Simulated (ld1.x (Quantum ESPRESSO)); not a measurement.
**Potassium: generating and testing a TM potential**

Aim: build the potential from the settings below, then test how well it stands in for the atom: other configurations, scattering, ghost states and the plane-wave cutoff that it needs.

The numbers are computed with ld1.x (Quantum ESPRESSO) 7.5 (PBEsol, scalar-relativistic, spin-unpolarised reference atom).

## 1. Settings

Typed settings, in words:

```
element                 : potassium (K, Z = 19)
type                    : norm-conserving Troullier–Martins (Kleinman–Bylander form)
frozen core             : [Ne] 3s2
valence charge          : 7
reference configuration : 3p6 3d1 4s0 4p0
partial waves           : 4s (bound, empty): rc 2.65 bohr; 3p (bound): rc 1.25 bohr; 3d (bound): rc 4.20 bohr
local potential         : the d channel
core correction         : Bessel-smoothed model core inside 1.05 bohr
```

## 2. Generating the potential

Input file K.in:

```
 &input
   title='K', zed=19., rel=1, dft='PBESOL', iswitch=3,
   config='[Ar] 3d1 4s0 4p0',
   nld=3, rlderiv=4.55, eminld=-3.0, emaxld=5.0, deld=0.02
 /
 &inputp
   pseudotype=2, tm=.true., lloc=2,
   nlcc=.true., new_core_ps=.true., rcore=1.05,
   file_pseudopw='K.UPF', file_wfcaegen='ae.wfc', file_wfcncgen='nc.wfc', file_beta='beta', file_chi='chi'
 /
3
4S  1  0   0.00   0.00  2.65  2.65  0.0
3P  2  1   6.00   0.00  1.25  1.25  0.0
3D  3  2   1.00   0.00  4.20  4.20  0.0
 &test
   configts(1)='3p6 3d1 4s0 4p0'
 /
```

Run with:

```console
$ ld1.x < K.in > K.out
```

Output in K.out (without the banner and most projector matrices):

```text
     Program LD1 v.7.5
     --------------------------- All-electron run ----------------------------

     K
     scalar relativistic calculation

     atomic number is 19.00
     dft =PBESOL   lsd =0 sic =0 latt =0  beta=0.20 tr2=1.0E-14
     Exchange-correlation= PBESOL
                           (   1   4  10   8   0   0   0)
     mesh =1165 r(mesh) = 100.03909 a.u. xmin = -7.00 dx = 0.01250
     1 Ry =  13.60569312 eV, c = 137.03599908

     n l     nl                  e(Ry)          e(Ha)          e(eV)
     1 0     1S 1( 2.00)      -258.6351      -129.3175     -3518.9096
     2 0     2S 1( 2.00)       -26.0523       -13.0261      -354.4591
     2 1     2P 1( 6.00)       -20.6904       -10.3452      -281.5075
     3 0     3S 1( 2.00)        -2.7070        -1.3535       -36.8305
     3 1     3P 1( 6.00)        -1.4968        -0.7484       -20.3645
     3 2     3D 1( 1.00)        -0.0461        -0.0230        -0.6271
     4 0     4S 1( 0.00)        -0.2215        -0.1107        -3.0130
     4 1     4P 1( 0.00)        -0.1081        -0.0540        -1.4702

     final scf error:  4.0E-16 reached in  38 iterations

     Etot =   -1202.393223 Ry,    -601.196612 Ha,  -16359.393212 eV

     Ekin =    1209.416773 Ry,     604.708386 Ha,   16454.953470 eV
     Encl =   -2861.163049 Ry,   -1430.581525 Ha,  -38928.106422 eV
     Eh   =     514.364307 Ry,     257.182154 Ha,    6998.282915 eV
     Exc  =     -65.011254 Ry,     -32.505627 Ha,    -884.523174 eV

     normalization and overlap integrals

     s(1S/1S) =  1.000000  <r> =   0.0811  <r2> =    0.0089  r(max) =   0.0533
     s(2S/2S) =  1.000000  <r> =   0.3881  <r2> =    0.1786  r(max) =   0.3184
     s(2P/2P) =  1.000000  <r> =   0.3508  <r2> =    0.1526  r(max) =   0.2640
     s(3S/3S) =  1.000000  <r> =   1.2700  <r2> =    1.8687  r(max) =   1.0839
     s(3P/3P) =  1.000000  <r> =   1.4336  <r2> =    2.4422  r(max) =   1.1538
     s(3D/3D) =  1.000000  <r> =   8.3404  <r2> =   88.0983  r(max) =   7.9095
     s(4S/4S) =  1.000000  <r> =   4.9282  <r2> =   28.4150  r(max) =   3.8308
     s(4P/4P) =  1.000000  <r> =   7.3340  <r2> =   62.1960  r(max) =   6.1599

     ------------------------ End of All-electron run ------------------------

     --------------------- Generating NC pseudopotential ---------------------

      Generating local pot.: lloc=2, matching radius rcloc =   4.2000

      Computing core charge for nlcc:

       r > 1.06 : true rho core
      Core charge pseudized with two Bessel functions
      Integrated core pseudo-charge :   2.77

      Wfc   4S  rcut= 2.666  Using Troullier-Martins method

      Wfc   3P  rcut= 1.259  Using Troullier-Martins method

     ------------------- End of pseudopotential generation -------------------

     [... the all-electron block is printed once more ...]


     Computing logarithmic derivative in   4.53502

       Warning: n=2, l=1 expected 0 nodes, found 1
       Setting wfc to zero for this iteration
       (This warning will only be printed once per wavefunction)

     Computing logarithmic derivative in   4.53502
     Computing the partial wave expansion
     R is outside the sphere for l=    0 j= 0.00
     R is outside the sphere for l=    1 j= 0.00
       no projector for channel:   2

     ---------------------- Testing the pseudopotential ----------------------

     K
     scalar relativistic calculation

     atomic number is 19.00   valence charge is  7.00
     dft =PBESOL   lsd =0 sic =0 latt =0  beta=0.20 tr2=1.0E-14
     mesh =1165 r(mesh) = 100.03909 xmin = -7.00 dx = 0.01250

     n l     nl             e AE (Ry)        e PS (Ry)    De AE-PS (Ry)
     2 1     3P   1( 6.00)       -1.49676       -1.49678        0.00001
     3 2     3D   1( 1.00)       -0.04609       -0.04610        0.00001
     1 0     4S   1( 0.00)       -0.22145       -0.22145       -0.00000
     3 1     4P   1( 0.00)       -0.10806       -0.14048        0.03242  !

     eps = 5.1E-15  iter = 28

     Etot =   -1202.393223 Ry,    -601.196612 Ha,  -16359.393212 eV
     Etotps =   -35.228154 Ry,     -17.614077 Ha,    -479.303454 eV

     Ekin =      17.190903 Ry,       8.595451 Ha,     233.894149 eV
     Encl =     -64.393936 Ry,     -32.196968 Ha,    -876.124131 eV
     Ehrt =      24.761092 Ry,      12.380546 Ha,     336.891815 eV
     Ecxc =      -9.638291 Ry,      -4.819145 Ha,    -131.135624 eV
     (Ecc =      -2.542182 Ry,      -1.271091 Ha,     -34.588151 eV)
     Epseu=      -3.147922 Ry,      -1.573961 Ha,     -42.829662 eV

     ---------------------- End of pseudopotential test ----------------------
```

Run time: 2.3 s. Hardware: 1 thread, shared host. (Generation and the later configuration tests together.)

Partial waves on a coarse radial grid (AE all-electron, PS pseudo):

```csv
r (bohr),4s AE,4s PS,3d AE,3d PS
0.210,0.1084,0.0337,0.0212,0.0013
0.420,0.0408,0.0643,0.0726,0.0097
0.630,-0.1197,0.0894,0.1223,0.0303
0.840,-0.2020,0.1077,0.1607,0.0640
1.050,-0.1972,0.1203,0.1873,0.1078
1.260,-0.1363,0.1303,0.2045,0.1553
1.470,-0.0487,0.1424,0.2153,0.1990
1.680,0.0461,0.1614,0.2222,0.2333
1.890,0.1369,0.1918,0.2267,0.2553
2.100,0.2180,0.2358,0.2297,0.2655
2.310,0.2870,0.2898,0.2318,0.2665
2.520,0.3438,0.3438,0.2336,0.2622
2.730,0.3888,0.3888,0.2354,0.2558
2.940,0.4233,0.4233,0.2372,0.2499
3.150,0.4484,0.4484,0.2393,0.2460
3.360,0.4655,0.4655,0.2416,0.2443
3.570,0.4755,0.4755,0.2440,0.2448
3.780,0.4797,0.4797,0.2466,0.2467
3.990,0.4789,0.4789,0.2494,0.2494
4.200,0.4744,0.4744,0.2524,0.2524
4.410,0.4674,0.4674,0.2559,0.2559
4.620,0.4588,0.4588,0.2600,0.2600
4.830,0.4488,0.4488,0.2646,0.2646
5.040,0.4373,0.4373,0.2692,0.2692
5.250,0.4243,0.4243,0.2737,0.2737
5.460,0.4103,0.4103,0.2780,0.2780
```

## 3. Configuration tests

Input file K.test.in:

```
 &input
   title='K', zed=19., rel=1, dft='PBESOL', iswitch=2,
   config='[Ar] 3d1 4s0 4p0'
 /
 &test
   file_pseudo='K.UPF', nconf=7,
   configts(1)='3p6 3d1 4s0 4p0',
   configts(2)='3p6 3d0 4s1 4p0',
   configts(3)='3p6 3d0 4s0 4p0',
   configts(4)='3p6 3d0 4s0.5 4p0',
   configts(5)='3p6 3d0.5 4s0.5 4p0',
   configts(6)='3p6 3d0 4s0 4p1',
   configts(7)='3p5 3d0 4s1 4p0'
 /
```

Run with:

```console
$ ld1.x < K.test.in > K.test.out
```

K.test.out, the pseudopotential blocks, each with the warnings that came before it:

```text
     Warning: n=2, l=1 expected 0 nodes, found 1
     ---------------------- Testing the pseudopotential ----------------------

     K
     scalar relativistic calculation

     atomic number is 19.00   valence charge is  7.00
     dft =PBESOL   lsd =0 sic =0 latt =0  beta=0.20 tr2=1.0E-14
     mesh =1165 r(mesh) = 100.03909 xmin = -7.00 dx = 0.01250

     n l     nl             e AE (Ry)        e PS (Ry)    De AE-PS (Ry)
     2 1     3P   1( 6.00)       -1.49676       -1.49678        0.00001
     3 2     3D   1( 1.00)       -0.04609       -0.04610        0.00001
     1 0     4S   1( 0.00)       -0.22145       -0.22145       -0.00000
     3 1     4P   1( 0.00)       -0.10806       -0.14048        0.03242  !

     eps = 6.0E-15  iter = 29

     Etot =   -1202.393224 Ry,    -601.196612 Ha,  -16359.393222 eV
     Etotps =   -35.228154 Ry,     -17.614077 Ha,    -479.303449 eV

     Ekin =      17.190903 Ry,       8.595452 Ha,     233.894157 eV
     Encl =     -64.393936 Ry,     -32.196968 Ha,    -876.124132 eV
     Ehrt =      24.761092 Ry,      12.380546 Ha,     336.891815 eV
     Ecxc =      -9.638291 Ry,      -4.819145 Ha,    -131.135625 eV
     (Ecc =      -2.542182 Ry,      -1.271091 Ha,     -34.588151 eV)
     Epseu=      -3.147922 Ry,      -1.573961 Ha,     -42.829664 eV

     ---------------------- End of pseudopotential test ----------------------

     ---------------------- Testing the pseudopotential ----------------------

     K
     [...]
     n l     nl             e AE (Ry)        e PS (Ry)    De AE-PS (Ry)
     2 1     3P   1( 6.00)       -1.38156       -1.37503       -0.00653  !
     3 2     3D   1( 0.00)        0.00000        0.00000        0.00000
     1 0     4S   1( 1.00)       -0.16913       -0.16811       -0.00102
     3 1     4P   1( 0.00)       -0.05841       -0.07593        0.01752  !

     eps = 9.1E-15  iter = 15

     Etot =   -1202.570258 Ry,    -601.285129 Ha,  -16361.801890 eV
     Etotps =   -35.404928 Ry,     -17.702464 Ha,    -481.708580 eV
     dEtot_ae =      -0.177034 Ry
     dEtot_ps =      -0.176774 Ry,   Delta E=      -0.000260 Ry

     [...]
     ---------------------- End of pseudopotential test ----------------------

     ---------------------- Testing the pseudopotential ----------------------

     K
     [...]
     n l     nl             e AE (Ry)        e PS (Ry)    De AE-PS (Ry)
     2 1     3P   1( 6.00)       -1.82492       -1.81687       -0.00806  !
     3 2     3D   1( 0.00)       -0.27422       -0.26636       -0.00786  !
     1 0     4S   1( 0.00)       -0.44603       -0.44479       -0.00124
     3 1     4P   1( 0.00)       -0.26939       -0.35020        0.08082  !

     eps = 2.9E-15  iter =  9

     Etot =   -1202.260299 Ry,    -601.130150 Ha,  -16357.584684 eV
     Etotps =   -35.095763 Ry,     -17.547881 Ha,    -477.502179 eV
     dEtot_ae =       0.132925 Ry
     dEtot_ps =       0.132391 Ry,   Delta E=       0.000534 Ry

     [...]
     ---------------------- End of pseudopotential test ----------------------

     ---------------------- Testing the pseudopotential ----------------------

     K
     [...]
     n l     nl             e AE (Ry)        e PS (Ry)    De AE-PS (Ry)
     2 1     3P   1( 6.00)       -1.58723       -1.58183       -0.00540  !
     3 2     3D   1( 0.00)       -0.10905       -0.10750       -0.00154
     1 0     4S   1( 0.50)       -0.30858       -0.30793       -0.00065
     3 1     4P   1( 0.00)       -0.17176       -0.22329        0.05153  !

     eps = 9.7E-15  iter =  7

     Etot =   -1202.451145 Ry,    -601.225572 Ha,  -16360.181272 eV
     Etotps =   -35.286220 Ry,     -17.643110 Ha,    -480.093483 eV
     dEtot_ae =      -0.057921 Ry
     dEtot_ps =      -0.058066 Ry,   Delta E=       0.000146 Ry

     [...]
     ---------------------- End of pseudopotential test ----------------------

     ---------------------- Testing the pseudopotential ----------------------

     K
     [...]
     n l     nl             e AE (Ry)        e PS (Ry)    De AE-PS (Ry)
     2 1     3P   1( 6.00)       -1.45719       -1.45483       -0.00236
     3 2     3D   1( 0.50)       -0.02838       -0.02867        0.00029
     1 0     4S   1( 0.50)       -0.20688       -0.20710        0.00022
     3 1     4P   1( 0.00)       -0.09211       -0.11974        0.02763  !

     eps = 9.5E-15  iter = 24

     Etot =   -1202.481451 Ry,    -601.240725 Ha,  -16360.593607 eV
     Etotps =   -35.316370 Ry,     -17.658185 Ha,    -480.503693 eV
     dEtot_ae =      -0.088227 Ry
     dEtot_ps =      -0.088216 Ry,   Delta E=      -0.000010 Ry

     [...]
     ---------------------- End of pseudopotential test ----------------------

     ---------------------- Testing the pseudopotential ----------------------

     K
     [...]
     n l     nl             e AE (Ry)        e PS (Ry)    De AE-PS (Ry)
     2 1     3P   1( 6.00)       -1.49023       -1.37088       -0.11935  !
     3 2     3D   1( 0.00)       -0.03231       -0.00969       -0.02262  !
     1 0     4S   1( 0.00)       -0.21396       -0.17378       -0.04018  !
     3 1     4P   1( 1.00)       -0.10042       -0.10041       -0.00001

     eps = 3.1E-15  iter = 15

     Etot =   -1202.458727 Ry,    -601.229363 Ha,  -16360.284430 eV
     Etotps =   -35.330679 Ry,     -17.665339 Ha,    -480.698375 eV
     dEtot_ae =      -0.065503 Ry
     dEtot_ps =      -0.102525 Ry,   Delta E=       0.037023 Ry

     [...]
     ---------------------- End of pseudopotential test ----------------------

     Warning: n=1, l=0 expected 0 nodes, found 1
     Warning: n=3, l=1 expected 1 nodes, found 2
     ---------------------- Testing the pseudopotential ----------------------

     K
     [...]
     n l     nl             e AE (Ry)        e PS (Ry)    De AE-PS (Ry)
     2 1     3P   1( 5.00)       -2.30532       -2.29388       -0.01144  !
     3 2     3D   1( 0.00)       -0.59978       -0.52103       -0.07875  !
     1 0     4S   1( 1.00)       -0.63110       -0.62231       -0.00880  !
     3 1     4P   1( 0.00)       -0.42319       -0.42319        0.00000

     eps = 8.6E-15  iter = 22

     Etot =   -1200.740419 Ry,    -600.370209 Ha,  -16336.905655 eV
     Etotps =   -33.584377 Ry,     -16.792188 Ha,    -456.938726 eV
     dEtot_ae =       1.652806 Ry
     dEtot_ps =       1.643777 Ry,   Delta E=       0.009029 Ry

     [...]
     ---------------------- End of pseudopotential test ----------------------
```

Excitation and ionisation energies from 3p6 3d1 4s0 4p0, with the error of the potential. A star marks tests that logged a warning. The frozen-core shift comes from a second all-electron run, not shown, with the core orbitals held at their reference shape; it is that run's ΔE less the relaxed one.

```tsv
valence configuration	charge	ΔE all-electron (eV)	error AE − PS (meV)	frozen-core shift (meV)
3p6 3d0 4s1 4p0	0	-2.409	-3.5	-0.1
3p6 3d0 4s0 4p0	+1	1.809	+7.3	+0.4
3p6 3d0 4s0.5 4p0	+0.5	-0.788	+2.0	-0.1
3p6 3d0.5 4s0.5 4p0	0	-1.200	-0.1	-0.1
3p6 3d0 4s0 4p1	0	-0.891	+504	0.0
3p5 3d0 4s1 4p0 *	+1	22.488	+123	+127
```

## 4. Scattering by logarithmic derivatives

Taken from the files of the generation run. The phase is arctan(r·u′/u) with u = r·R, unwrapped, with energies in Ry. A pole is an energy at which the radial function vanishes at the test radius. The pseudo phase is shifted by a multiple of π to meet the all-electron one at the reference energy. Levels narrower than the energy grid can be missing from the poles. Where the grid stepped over a known ghost or core level, its pole and its step of π were put in at the level's energy. The last column is the largest difference on the grid between −1 and +1 Ry.

```tsv
channel	radius (bohr)	reference (Ry)	poles AE	poles PS	window around the reference with phases within 0.05 rad (Ry)	largest difference near zero (rad)
s	4.54	-0.22	-2.71, 0.29, 2.88	-0.51, 0.32, 3.42	-0.5 to 0.8	3.142
p	4.54	-1.50	-1.48, 0.72, 3.38	-1.48, 0.10, 2.29	below -0.4	1.411
d	4.54	-0.05	0.16, 1.57, 4.14	0.19, 2.23	below 0.2	1.554
```

Phases (rad) along the scan:

```csv
E (Ry),s AE,s PS,p AE,p PS
-3.00,4.577,4.578,1.439,1.439
-2.52,1.423,4.564,1.426,1.426
-2.04,1.403,4.544,1.407,1.408
-1.56,1.371,4.513,1.362,1.363
-1.08,1.312,4.454,-1.800,-1.798
-0.60,1.125,4.261,-1.903,-1.911
-0.12,-1.017,-1.014,-2.464,-3.875
0.36,-1.600,-1.586,-4.495,-4.936
0.84,-1.784,-1.736,-4.751,-5.931
1.32,-2.462,-1.992,-4.911,-7.573
1.80,-4.395,-3.727,-5.610,-7.773
2.28,-4.617,-4.487,-7.561,-7.853
2.76,-4.697,-4.625,-7.763,-7.912
3.24,-4.753,-4.692,-7.838,-7.984
3.72,-4.817,-4.747,-7.891,-8.149
4.20,-4.955,-4.837,-7.952,-9.610
4.68,-6.241,-6.692,-8.081,-10.748
```

## 5. Cutoff and ghost test in a Bessel basis

A separate test, outside the generator: the pseudo-atom's Hamiltonian at the reference potential is diagonalised in spherical Bessel functions j_l(qr) that vanish at 20 bohr, with q² up to the cutoff.

All-electron valence levels (Ry): 4s -0.2215, 3p -1.4968, 4p -0.1081, 3d -0.0461. The lowest levels of each channel (Ry) by cutoff; the last column sums, over occupied levels, occupation times the distance from the level at 400 Ry. A positive value at high cutoff is not a bound level.

```csv
cutoff (Ry),s #1,s #2,p #1,p #2,d #1,f #1,Σ f·Δε (mRy)
8,-0.4133,-0.2190,-1.3306,-0.0937,-0.0419,0.0337,999.4
12,-0.4997,-0.2209,-1.4262,-0.1067,-0.0444,0.0337,423.6
21,-0.5040,-0.2213,-1.4899,-0.1487,-0.0445,0.0337,41.2
30,-0.5044,-0.2214,-1.4919,-0.1514,-0.0445,0.0337,29.0
40,-0.5046,-0.2214,-1.4937,-0.1534,-0.0445,0.0337,18.1
45,-0.5046,-0.2214,-1.4951,-0.1547,-0.0445,0.0337,9.9
50,-0.5047,-0.2214,-1.4958,-0.1555,-0.0445,0.0337,5.8
70,-0.5047,-0.2215,-1.4967,-0.1564,-0.0445,0.0337,0.7
90,-0.5047,-0.2215,-1.4967,-0.1564,-0.0445,0.0337,0.5
400,-0.5048,-0.2215,-1.4968,-0.1565,-0.0445,0.0337,0.0
```

The sum stays within 10 mRy from 45 Ry and within 1 mRy from 70 Ry. The sum leaves out empty levels, which can need more. Ghost test: ghost state, bound below the all-electron valence or empty levels of the same l: s at -6.9 eV.

## 6. What came out

```
                                                quantity                          value
               cutoffs for 10 and 1 mRy, occupied levels                45 Ry and 70 Ry
                                            bound ghosts                  s at -6.87 eV
                            largest test error (AE − PS)  +504 meV, for 3p6 3d0 4s0 4p1
largest phase difference near zero energy, channels read                      3.142 rad
```

What this shows: A bound ghost (s) makes it unfit for use: electrons can fall into a state that the atom doesn't have. By total energies transferability is poor: the largest error is 504 meV on 0.9 eV, for 3p6 3d0 4s0 4p1. Freezing the core alone would shift it much less, so the error comes from the pseudisation. By its cutoff, 45 Ry for the looser tolerance, it is of middling hardness. The slowest occupied level is 3p: taken alone it needs 50 Ry to come within 1 mRy, against 10 Ry for 3d. Of the channels read, s scatters worst near zero energy, by up to 3.14 rad. A step near π is an extra or missing state, not a misfit of shape. In the p channel the atom's pole at 0.72 Ry sits lower, at 0.10 Ry, in the pseudo curve. The pseudo curves have a pole with no partner nearby in the atom's: s at -0.51 Ry. These are tests on the free atom; a crystal test is still owed.
